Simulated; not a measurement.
# CuB: from a guess to a relaxed structure, part 3 of 3

The task: take a trial cell of CuB to zero force and stress.

DFT PBE, scalar-relativistic, plane waves, PAW. Earlier steps stand in the parts before.

## (4) Relaxation on the finer mesh

The end of the coarse run is made exact in the group found at a tolerance of 0.06 Å and reduced to its primitive cell.

Input file input.yaml:

```yaml
crystal:
  lattice:
    - [4.0620645838, 0.0, 0.0]
    - [0.0, 4.0620645838, 0.0]
    - [0.0, 0.0, 4.0620645838]
  atoms:
    - { symbol: Cu, position: [0.5, 0.0, 0.0] }
    - { symbol: Cu, position: [0.0, 0.5, 0.0] }
    - { symbol: Cu, position: [0.0, 0.0, 0.5] }
    - { symbol: B, position: [0.0, 0.5, 0.5] }
    - { symbol: B, position: [0.5, 0.0, 0.5] }
    - { symbol: B, position: [0.5, 0.5, 0.0] }
basis:
  ecutwfc: 420
kpoints:
  mp_grid: { grid: [10, 10, 10] }
hamiltonian:
  xc: pbe
scf:
  occupations: { method: gaussian, width: 0.1 }
output:
  forces: true
  stress: true
  eigenvalues: true
relax:
  adjacent_minimum: "off"
  f_tol: 0.01
  max_steps: 80
  cell: { stress_tol: 0.05 }
```

The run is started by

```sh
$ dft run input.yaml --threads 1 --pin off --max-ram 2048MiB --backend cpu --events-out ev --progress --plain --runs-dir out
```

The program printed:

```text
Warning: RAYON_NUM_THREADS=1 ignored (pool sized by the plan → 1); use --threads N
Engine: dft, x86_64-unknown-linux-gnu
Pseudopotentials: kind: paw
Pseudopotential: Cu, paw, valence charge 19, recommended cutoff 420 eV (normal), Cu.paw
Pseudopotential: B, paw, valence charge 3, recommended cutoff 420 eV (normal), B.paw
Functional definition: PBE
  parameter kappa = 0.804
  parameter beta = 0.06672455060314922
  exchange = pbe_x(kappa = kappa, mu = beta*pi^2/3)
  correlation = pbe_c(beta = beta)
Crystal: 6 atoms, lattice volume = 67.026 Å³
Basis set: ecut = 420 eV, 1357 PW (Γ), exchange–correlation on 60×60×60 points (8 copies of the dense FFT grid, shifted against one another)
Bands: 40, of which v1, the nominal top of the filled ones, is band 33 counted from 1 (32 counted from 0)
Symmetry: 48 space group operations
Space group: Pm-3m (ITA 221), of the structure as read, at distance tolerance 4.1e-5 Å
k-points: 56 of 1000
Non-local potential: Cu, projectors of the file, l = 0: 3, l = 1: 2, l = 2: 3, l = 3: 1
Non-local potential: B, projectors of the file, l = 0: 2, l = 1: 2, l = 2: 1
PAW form: soft (Blöchl's): semilocal exchange-correlation on the pseudo side does not see the compensation charge
PAW one-centre angular grid: Cu, 590 points (default); XC on 64 Gauss nodes
PAW one-centre angular grid: B, 110 points (default); XC on 64 Gauss nodes
Initial density: superposition of atomic densities (neutral atoms: chi_scale 0, normalization atom), corrected by the library's trained network
Initial wavefunctions: pseudopotential atomic-orbital guess
Functional: x = pbe(κ = 0.804, μ = 0.2195149727645171), c = pbe(β = 0.06672455060314922)
SCF iter   1: F=—  HF=-20337.567731 eV  |F-HF|=—  |Δ(HF+E_count)|=         —  Δρ=1.03e-2  dr2=5.56e-2  ethr=1.77e-3  ⟨swp⟩=6.0  Hψ=8268  notcnv=0  defer=3
preconditioner: auto → Kerker (q_TF=auto, 2.721 Å⁻¹)  [metal: Δε(μ)=0.044 eV  Ē_g=7.330 eV  σ=0.100 eV  W_gap=0.24  n_scr=26 (ndim 8)  ℏωp=29.4 eV  f_vac=0.000  D(μ)=2.41/eV (n_scr^D=18)]
SCF iter   2: F=—  HF=-20337.561061 eV  |F-HF|=—  |Δ(HF+E_count)|=   6.67e-3  Δρ=2.92e-3  dr2=7.94e-3  ethr=8.43e-5  ⟨swp⟩=2.7  Hψ=3793  notcnv=0  defer=26
SCF iter   3: F=—  HF=-20337.560481 eV  |F-HF|=—  |Δ(HF+E_count)|=   5.80e-4  Δρ=2.14e-3  dr2=3.77e-3  ethr=1.20e-5  ⟨swp⟩=2.5  Hψ=3148  notcnv=0  defer=26
SCF iter   4: F=—  HF=-20337.560473 eV  |F-HF|=—  |Δ(HF+E_count)|=   8.39e-6  Δρ=5.32e-4  dr2=2.54e-4  ethr=5.71e-6  ⟨swp⟩=2.0  Hψ=3297  notcnv=0  defer=27
SCF iter   5: F=—  HF=-20337.560568 eV  |F-HF|=—  |Δ(HF+E_count)|=   9.55e-5  Δρ=1.94e-4  dr2=3.26e-5  ethr=3.85e-7  ⟨swp⟩=2.0  Hψ=3299  notcnv=0  defer=27
SCF iter   6: F=—  HF=-20337.560601 eV  |F-HF|=—  |Δ(HF+E_count)|=   3.23e-5  Δρ=4.69e-5  dr2=2.21e-6  ethr=4.94e-8  ⟨swp⟩=2.0  Hψ=3191  notcnv=0  defer=27
SCF iter   7: F=—  HF=-20337.560601 eV  |F-HF|=—  |Δ(HF+E_count)|=   3.65e-7  Δρ=1.80e-5  dr2=2.62e-7  ethr=3.35e-9  ⟨swp⟩=2.0  Hψ=3320  notcnv=0  defer=27
SCF iter   8: F=-20337.560601 eV  HF=-20337.560601 eV  |F-HF|=2.24e-8  |Δ(HF+E_count)|=   7.44e-8  Δρ=4.75e-6  dr2=3.73e-8  ethr=1.52e-10  ⟨swp⟩=7.8  Hψ=8290  notcnv=0
SCF 1 converged in 8 iterations: F = -20337.560601 eV  dr2 = 3.73e-8
relax step   1: F+E_penalty+E_count = -20337.56060124 eV  Δ(F+E_penalty+E_count) = +0.000e0 eV  max|allowed force component| = 3.226e-29 eV/Å  Δτ_max = 0.0000 Å  P = -0.119 GPa  Ω = 67.026 Å³  (8 SCF iters, dr2 threshold 1.00e-7 eV, accepted)
Crystal: 6 atoms, lattice volume = 66.996 Å³
Initial density: handed on by an earlier stage of this run
Initial wavefunctions: those handed on with the density
iter 1 solved again at ethr=4.42e-8 eV; its pass at ethr=3.10e-3 eV (dr2=2.92e-5 eV) is discarded
SCF iter   1: F=—  HF=-20337.560635 eV  |F-HF|=—  |Δ(HF+E_count)|=         —  Δρ=2.33e-4  dr2=2.80e-5  ethr=4.42e-8  ⟨swp⟩=1.0  Hψ=7262  notcnv=0
preconditioner: auto → Kerker (q_TF=auto, 2.721 Å⁻¹)  [metal: Δε(μ)=0.033 eV  Ē_g=7.390 eV  σ=0.100 eV  W_gap=0.19  n_scr=26 (ndim 8)  ℏωp=29.4 eV  f_vac=0.008  D(μ)=2.43/eV (n_scr^D=18)]
SCF iter   2: F=—  HF=-20337.560647 eV  |F-HF|=—  |Δ(HF+E_count)|=   1.19e-5  Δρ=4.76e-5  dr2=2.09e-6  ethr=4.25e-8  ⟨swp⟩=2.3  Hψ=2859  notcnv=0
SCF iter   3: F=—  HF=-20337.560646 eV  |F-HF|=—  |Δ(HF+E_count)|=   6.48e-7  Δρ=3.67e-5  dr2=1.09e-6  ethr=3.17e-9  ⟨swp⟩=2.4  Hψ=3371  notcnv=0
SCF iter   4: F=—  HF=-20337.560646 eV  |F-HF|=—  |Δ(HF+E_count)|=   1.68e-7  Δρ=8.26e-6  dr2=3.10e-8  ethr=1.65e-9  ⟨swp⟩=2.3  Hψ=3186  notcnv=0
iter 5 did not close the SCF: its close was put off for the readings that it lacked (scf_convergence_deferred on its scf_iter line)
SCF iter   5: F=-20337.560646 eV  HF=-20337.560646 eV  |F-HF|=6.04e-10  |Δ(HF+E_count)|=   1.59e-8  Δρ=1.60e-6  dr2=2.34e-9  ethr=4.70e-11  ⟨swp⟩=2.0  Hψ=3412  notcnv=0
SCF iter   6: F=-20337.560646 eV  HF=-20337.560646 eV  |F-HF|=1.24e-10  |Δ(HF+E_count)|=   1.07e-9  Δρ=5.40e-7  dr2=2.82e-10  ethr=3.55e-12  ⟨swp⟩=1.1  Hψ=5894  notcnv=0
SCF 2 converged in 6 iterations: F = -20337.560646 eV  dr2 = 2.82e-10
relax step   2: F+E_penalty+E_count = -20337.56064630 eV  Δ(F+E_penalty+E_count) = -4.506e-5 eV  max|allowed force component| = 9.569e-30 eV/Å  Δτ_max = 0.0000 Å  P = -0.061 GPa  Ω = 66.996 Å³  energy of the carried Pulay correction = +2.862e-5 eV  (6 SCF iters, dr2 threshold 3.55e-8 eV, accepted)
Crystal: 6 atoms, lattice volume = 66.966 Å³
iter 1 solved again at ethr=5.20e-8 eV; its pass at ethr=3.10e-3 eV (dr2=3.43e-5 eV) is discarded
SCF iter   1: F=—  HF=-20337.560671 eV  |F-HF|=—  |Δ(HF+E_count)|=         —  Δρ=2.51e-4  dr2=3.30e-5  ethr=5.20e-8  ⟨swp⟩=1.0  Hψ=7262  notcnv=0
preconditioner: auto → Kerker (q_TF=auto, 2.722 Å⁻¹)  [metal: Δε(μ)=0.033 eV  Ē_g=7.393 eV  σ=0.100 eV  W_gap=0.18  n_scr=26 (ndim 8)  ℏωp=29.4 eV  f_vac=0.008  D(μ)=2.43/eV (n_scr^D=18)]
SCF iter   2: F=—  HF=-20337.560687 eV  |F-HF|=—  |Δ(HF+E_count)|=   1.61e-5  Δρ=5.35e-5  dr2=2.74e-6  ethr=5.00e-8  ⟨swp⟩=2.5  Hψ=3005  notcnv=0
SCF iter   3: F=—  HF=-20337.560683 eV  |F-HF|=—  |Δ(HF+E_count)|=   3.80e-6  Δρ=4.07e-5  dr2=1.37e-6  ethr=4.16e-9  ⟨swp⟩=2.2  Hψ=3375  notcnv=0
SCF iter   4: F=—  HF=-20337.560683 eV  |F-HF|=—  |Δ(HF+E_count)|=   2.16e-7  Δρ=8.89e-6  dr2=4.33e-8  ethr=2.08e-9  ⟨swp⟩=2.4  Hψ=3218  notcnv=0
iter 5 did not close the SCF: its close was put off for the readings that it lacked (scf_convergence_deferred on its scf_iter line)
SCF iter   5: F=-20337.560683 eV  HF=-20337.560683 eV  |F-HF|=3.93e-10  |Δ(HF+E_count)|=   1.57e-8  Δρ=1.64e-6  dr2=3.06e-9  ethr=6.57e-11  ⟨swp⟩=2.0  Hψ=3388  notcnv=0
SCF iter   6: F=-20337.560683 eV  HF=-20337.560683 eV  |F-HF|=2.18e-11  |Δ(HF+E_count)|=  7.35e-10  Δρ=5.07e-7  dr2=2.64e-10  ethr=4.64e-12  ⟨swp⟩=2.0  Hψ=7424  notcnv=0
SCF 3 converged in 6 iterations: F = -20337.560683 eV  dr2 = 2.64e-10
relax step   3: F+E_penalty+E_count = -20337.56068264 eV  Δ(F+E_penalty+E_count) = -3.634e-5 eV  max|allowed force component| = 5.806e-29 eV/Å  Δτ_max = 0.0000 Å  P = +0.001 GPa  Ω = 66.966 Å³  energy of the carried Pulay correction = +5.908e-5 eV  (6 SCF iters, dr2 threshold 9.43e-9 eV, accepted)
Initial wavefunctions: pseudopotential atomic-orbital guess (no wavefunctions were taken with the density)
iter 1 solved again at ethr=4.33e-8 eV; its pass at ethr=3.10e-3 eV (dr2=2.86e-5 eV) is discarded
SCF iter   1: F=—  HF=-20337.560594 eV  |F-HF|=—  |Δ(HF+E_count)|=         —  Δρ=2.79e-6  dr2=1.20e-9  ethr=4.33e-8  ⟨swp⟩=3.1  Hψ=13309  notcnv=0
eigensolver tolerance schedule: the retry pair's looser diagonalisation over-reported the residual by 23779.17 of it (diagonalisation noise at 0.50 of the residual, at the tolerance the schedule requests for it); recorded, not acted on — ethr = c·dr2/N_el stays at c = 1.0e-1
preconditioner: auto → Kerker (q_TF=auto, 2.722 Å⁻¹)  [metal: Δε(μ)=0.032 eV  Ē_g=7.395 eV  σ=0.100 eV  W_gap=0.18  n_scr=26 (ndim 8)  ℏωp=29.4 eV  f_vac=0.008  D(μ)=2.43/eV (n_scr^D=18)]
SCF iter   2: F=—  HF=-20337.560607 eV  |F-HF|=—  |Δ(HF+E_count)|=   1.36e-5  Δρ=1.57e-6  dr2=3.27e-10  ethr=1.82e-12  ⟨swp⟩=3.0  Hψ=5526  notcnv=0
SCF iter   3: F=—  HF=-20337.560607 eV  |F-HF|=—  |Δ(HF+E_count)|=  8.77e-10  Δρ=7.62e-7  dr2=2.66e-10  ethr=1.00e-12  ⟨swp⟩=2.0  Hψ=3420  notcnv=0
iter 4 did not close the SCF: its close was put off for the readings that it lacked (scf_convergence_deferred on its scf_iter line)
SCF iter   4: F=-20337.560607 eV  HF=-20337.560607 eV  |F-HF|=1.46e-11  |Δ(HF+E_count)|=  7.28e-12  Δρ=2.58e-7  dr2=4.44e-11  ethr=1.00e-12  ⟨swp⟩=1.0  Hψ=2240  notcnv=0
iter 5 did not close the SCF: its close was put off for the readings that it lacked (scf_convergence_deferred on its scf_iter line)
SCF iter   5: F=-20337.560607 eV  HF=-20337.560607 eV  |F-HF|=7.28e-12  |Δ(HF+E_count)|=  7.28e-12  Δρ=7.08e-8  dr2=5.11e-12  ethr=1.00e-12  ⟨swp⟩=1.0  Hψ=2240  notcnv=0
iter 6 did not close the SCF: its close was put off for the readings that it lacked (scf_convergence_deferred on its scf_iter line)
SCF iter   6: F=-20337.560607 eV  HF=-20337.560607 eV  |F-HF|=7.28e-12  |Δ(HF+E_count)|=    0.00e0  Δρ=7.84e-8  dr2=3.03e-12  ethr=1.00e-12  ⟨swp⟩=1.0  Hψ=2240  notcnv=0
iter 7 did not close the SCF: its close was put off for the readings that it lacked (scf_convergence_deferred on its scf_iter line)
SCF iter   7: F=-20337.560607 eV  HF=-20337.560607 eV  |F-HF|=0.00e0  |Δ(HF+E_count)|=    0.00e0  Δρ=1.98e-8  dr2=2.43e-13  ethr=1.00e-12  ⟨swp⟩=1.0  Hψ=2240  notcnv=0
SCF iter   8: F=-20337.560607 eV  HF=-20337.560607 eV  |F-HF|=3.64e-12  |Δ(HF+E_count)|=  3.64e-12  Δρ=7.55e-9  dr2=3.55e-14  ethr=1.00e-12  ⟨swp⟩=1.1  Hψ=4713  notcnv=0
SCF 4 converged in 8 iterations: F = -20337.560607 eV  dr2 = 3.55e-14
relax step   4: F+E_penalty+E_count = -20337.56060737 eV  Δ(F+E_penalty+E_count) = +7.527e-5 eV  max|allowed force component| = 5.704e-29 eV/Å  Δτ_max = 0.0000 Å  P = +0.000 GPa  Ω = 66.966 Å³  stress off target by 2.13e-4 GPa  SCF on the basis re-selected at this cell (its energy is not comparable with the rows above)  (8 SCF iters)
basis re-selected at this cell: Δ(F+E_penalty+E_count) = +7.527e-5 eV, ΔP = -0.000 GPa vs the last step (what re-selecting the basis moved, of the pressure what is left beyond the Pulay correction that the steps carried, after the strain that the cell walked since its last selection, with what the two solves' SCF thresholds leave and, on support functions, any second-order correction that the steps lacked; it is no measure of the basis error at this ecutwfc). This SCF's stress stands 2.13e-4 GPa from its target on what of the cell is left free (relax.cell.stress_tol is 5.00e-2 GPa) and its largest allowed force component is 5.70e-29 eV/Å (relax.f_tol is 1.00e-2 eV/Å): within both
SCF converged after 8 iterations
Free energy (F): -20337.560607 eV
Harris-Foulkes:  -20337.560607 eV  (|F-HF|=3.64e-12)
Internal energy: -20337.548473 eV  (E = F + TS)
E sigma→0 (E₀):  -20337.554540 eV
Entropy (-TS):   -0.012135 eV (-2.022 meV/atom)
Fermi energy:    11.811743 eV
--- Per-component energies (eV) ---
  E_band       = -1364.583926
  E_kinetic    = 1024.482189
  E_local      = -15213.793897  (includes V_loc(G=0)·N_el)
  E_nonlocal   = 1185.525802
  E_hartree    = 6710.040899
  E_xc         = -361.951329
  E_vxc        = -457.110192  (∫ρ·V_xc dr)
  E_paw        = -5202.599391  (= ΣΔE_a)
  E_vpaw       = -1323.770373  (= ΣTr[D̂ρ^β])
  E_aug_tail   = 0.000777  (compensation charges beyond the density's cutoff)
  E_ewald      = -8479.253523
  E_smearing   = -0.012135  (= −TS)
  E_closure    = -0.000000  (closes the sum)
  Σ components = -20337.560607   (vs F -20337.560607, Δ=0.00e0)
--- Forces (eV/Å), atoms counted from 1 ---
  atom   1  Cu    -0.00000000     0.00000000     0.00000000
  atom   2  Cu    -0.00000000    -0.00000000    -0.00000000
  atom   3  Cu     0.00000000     0.00000000     0.00000000
  atom   4  B      0.00000000    -0.00000000     0.00000000
  atom   5  B      0.00000000     0.00000000     0.00000000
  atom   6  B      0.00000000     0.00000000     0.00000000
  max |Σ_I F_I| component: 7.29e-29 eV/Å
--- Stress (GPa, compression-positive) ---
        0.000213      -0.000000      -0.000000
       -0.000000       0.000213       0.000000
       -0.000000       0.000000       0.000213
  P = ⅓ Tr σ = 0.0002 GPa (0.002 kbar)
--- Band table (eV; the first three rows and the last of 56) ---
  k-point 0: bands = ["-101.9259", "-101.9236", "-101.9236", "-59.4429", "-59.4429", "-59.4429", "-59.4407", "-59.4407", "-59.4407", "-58.9342", "-58.9342", "-58.9342", "0.2921", "4.5464", "4.5464", "7.0067", "7.3352", "7.3352", "7.3352", "8.0228", "8.0228", "8.0228", "8.0832", "8.0832", "8.0832", "8.1317", "8.4836", "8.4836", "8.9196", "8.9196", "8.9196", "11.4221", "11.4221", "12.3900", "12.3900", "12.3900", "15.1611", "15.5756", "15.5756", "15.5756"]
  k-point 1: bands = ["-101.9258", "-101.9236", "-101.9236", "-59.4428", "-59.4428", "-59.4428", "-59.4407", "-59.4407", "-59.4406", "-58.9342", "-58.9342", "-58.9342", "0.3726", "4.4588", "4.6037", "7.0098", "7.2867", "7.2867", "7.3494", "7.6732", "7.9184", "7.9184", "8.0089", "8.0520", "8.1969", "8.1969", "8.4747", "8.6121", "8.9197", "9.0032", "9.0032", "11.3611", "11.7201", "12.3556", "12.3556", "12.3823", "15.3528", "15.4700", "15.5216", "15.5216"]
  k-point 2: bands = ["-101.9256", "-101.9237", "-101.9235", "-59.4427", "-59.4426", "-59.4426", "-59.4408", "-59.4408", "-59.4406", "-58.9342", "-58.9342", "-58.9342", "0.6120", "4.1626", "4.7696", "6.8374", "7.1719", "7.1719", "7.2982", "7.3898", "7.8102", "7.8622", "7.8622", "7.9692", "8.2348", "8.2348", "8.4626", "8.6366", "8.9198", "9.2777", "9.2777", "11.2180", "12.2128", "12.2128", "12.2791", "12.3665", "15.1485", "15.4352", "15.4352", "16.0126"]
  k-point 55: bands = ["-101.9243", "-101.9243", "-101.9243", "-59.4491", "-59.4491", "-59.4491", "-59.4340", "-59.4340", "-59.4340", "-58.9483", "-58.9274", "-58.9274", "5.2085", "5.2085", "5.2085", "5.3576", "5.3978", "5.3978", "5.3978", "6.5456", "6.5456", "6.5456", "7.9939", "7.9939", "7.9939", "8.0112", "8.0112", "8.6646", "8.6646", "8.6646", "10.2084", "10.2084", "10.2084", "10.4175", "10.8847", "17.1595", "17.1595", "18.1982", "18.1982", "18.1982"]
--- Relaxed structure (3 steps of the walk, 3 accepted, 1 SCFs on fresh bases) ---
  F+E_penalty+E_count = -20337.56060737 eV   max|allowed force component| = 5.704e-29 eV/Å   (the final SCF, on the basis selected at the relaxed cell)
  cell:  # Å, volume = 66.9655 Å³
    - [4.060851857545457, -2.8888949165808534e-34, 2.5679065925163143e-34]
    - [-2.8888949165808534e-34, 4.060851857545457, 1.6049416203226965e-35]
    - [2.5679065925163143e-34, 1.6049416203226965e-35, 4.060851857545457]
  atoms:
    - { symbol: Cu, position: [0.49999999999999994, 1.5514169469043334e-38, 1.7684545497145675e-39] }
    - { symbol: Cu, position: [1.768454553243686e-38, 0.49999999999999994, 1.7684545497112265e-39] }
    - { symbol: Cu, position: [1.7684545521665618e-38, -1.728262402624632e-38, 0.49999999999999994] }
    - { symbol: B, position: [-9.324578527621268e-39, 0.49999999999999994, 0.49999999999999994] }
    - { symbol: B, position: [0.49999999999999994, -1.8488388476596957e-39, 0.49999999999999994] }
    - { symbol: B, position: [0.49999999999999994, 0.49999999999999994, 2.7330661232653535e-39] }
```

Run time: 31 s. Hardware: 1 thread of Intel Xeon Platinum 8488C (Sapphire Rapids), shared host; peak memory 0.47 GiB.

Step by step:

| step | E - E(step 1) (eV/cell) | largest force component (eV/Å) | pressure (GPa) | volume (Å³) |
| --- | --- | --- | --- | --- |
| 1 | 0.0000 | 0.0000 | -0.12 | 67.03 |
| 2 | 0.0000 | 0.0000 | -0.06 | 67.00 |
| 3 | -0.0001 | 0.0000 | 0.00 | 66.97 |
| 4 | 0.0000 | 0.0000 | 0.00 | 66.97 |

Step 1 is the start. Step 4 repeats the geometry before it on a plane-wave basis chosen anew for that cell, so its energy need not be comparable with the rows above.

|  | before | after | change |
| --- | --- | --- | --- |
| a (Å) | 4.062 | 4.061 | 0.0 % |
| b (Å) | 4.062 | 4.061 | 0.0 % |
| c (Å) | 4.062 | 4.061 | 0.0 % |
| volume (Å³/atom) | 11.17 | 11.16 | -0.1 % |
| shortest distance (Å) | 2.031 | 2.030 | 0.0 % |
| space group (0.01 Å) | Pm-3m | Pm-3m | same |

The run keeps the 48 symmetry operations of the start, so it could not have lowered the symmetry.

## (5) The same system, input altered

Input file input.yaml:

```yaml
crystal:
  lattice:
    - [4.0608518575, 0.0, 0.0]
    - [0.0, 4.0608518575, 0.0]
    - [0.0, 0.0, 4.0608518575]
  atoms:
    - { symbol: Cu, position: [0.5, 0.0, 0.0] }
    - { symbol: Cu, position: [0.0, 0.5, 0.0] }
    - { symbol: Cu, position: [0.0, 0.0, 0.5] }
    - { symbol: B, position: [0.0, 0.5, 0.5] }
    - { symbol: B, position: [0.5, 0.0, 0.5] }
    - { symbol: B, position: [0.5, 0.5, 0.0] }
basis:
  ecutwfc: 420
kpoints:
  mp_grid: { grid: [1, 1, 1] }
hamiltonian:
  xc: pbe
scf:
  occupations: { method: gaussian, width: 0.1 }
  max_iter: 60
output:
  forces: true
  eigenvalues: true
  stress: true
```

The run is started by

```sh
$ dft run input.yaml --threads 1 --pin off --max-ram 2048MiB --backend cpu --events-out ev --progress --plain --runs-dir out
```

The program printed, shortened:

```text
Warning: RAYON_NUM_THREADS=1 ignored (pool sized by the plan → 1); use --threads N
[...]
[... 4 set-up lines as earlier in the session ...]
[...]
Crystal: 6 atoms, lattice volume = 66.966 Å³
[...]
  atom   2  Cu    -0.00000000    -0.00000000    -0.00000000
  atom   3  Cu     0.00000000    -0.00000000     0.00000000
  atom   4  B     -0.00000000    -0.00000000    -0.00000000
  atom   5  B     -0.00000000     0.00000000     0.00000000
  atom   6  B      0.00000000     0.00000000    -0.00000000
[...]
--- Stress (GPa, compression-positive) ---
       28.655539       0.000000       0.000000
        0.000000      28.655539       0.000000
        0.000000       0.000000      28.655539
  P = ⅓ Tr σ = 28.6555 GPa (286.555 kbar)
--- Band table (eV) ---
[...]
```

Wall time 0.97 s (1 thread of Intel Xeon Platinum 8488C (Sapphire Rapids), shared host); peak memory 0.33 GiB.

## (6) A look at that input

This run ends as converged. It gives a pressure of 29 GPa, far from the sound run.

Look at the input: kpoints.mp_grid.grid is [1, 1, 1]. One k-point can't sample the Brillouin zone of so small a cell.

To undo it: set kpoints.mp_grid.grid to [10, 10, 10].

```
    run     ending  energy change  pressure (GPa)  gap (eV)  force (eV/Å)  cycles    time
 step 4  converged              0             0.0      0.00          0.00       -    31 s
altered  converged  +1.73 eV/atom            28.7      0.11          0.00      18  0.97 s
```

Changing the k-point mesh moves the energy by +1.73 eV/atom, and the pressure goes from 0.0 to 28.7 GPa and the mesh shows a spacing of 0.11 eV at the Fermi level, which on a coarse mesh need not be a gap. The energy is not variational in the mesh, so the sign tells nothing. A gap read on a mesh depends on which points the mesh holds, and a coarse mesh shifts the density too.

## (7) Outcome

The summary covers parts 1 to 3. Changes of volume or cell count from the first structure of part 1.

| quantity | value |
| --- | --- |
| symmetry at the end (tolerance 0.05 Å) | space group Pm-3m (No. 221) |
| conventional cell | a = 4.061 Å, b = 4.061 Å, c = 4.061 Å, α = 90.00°, β = 90.00°, γ = 90.00° |
| volume | 11.16 Å³/atom |
| energy over the elements | +0.95 eV/atom |
| gap on the mesh | none (metal) |

**Reading.** The space group Pm-3m (No. 221) is kept, and the volume per atom shrinks by 9.5 % from the first guess. With a positive formation energy it can't be a ground state. No finished test with a distortion of lower symmetry is shown, so the end may be a saddle point.
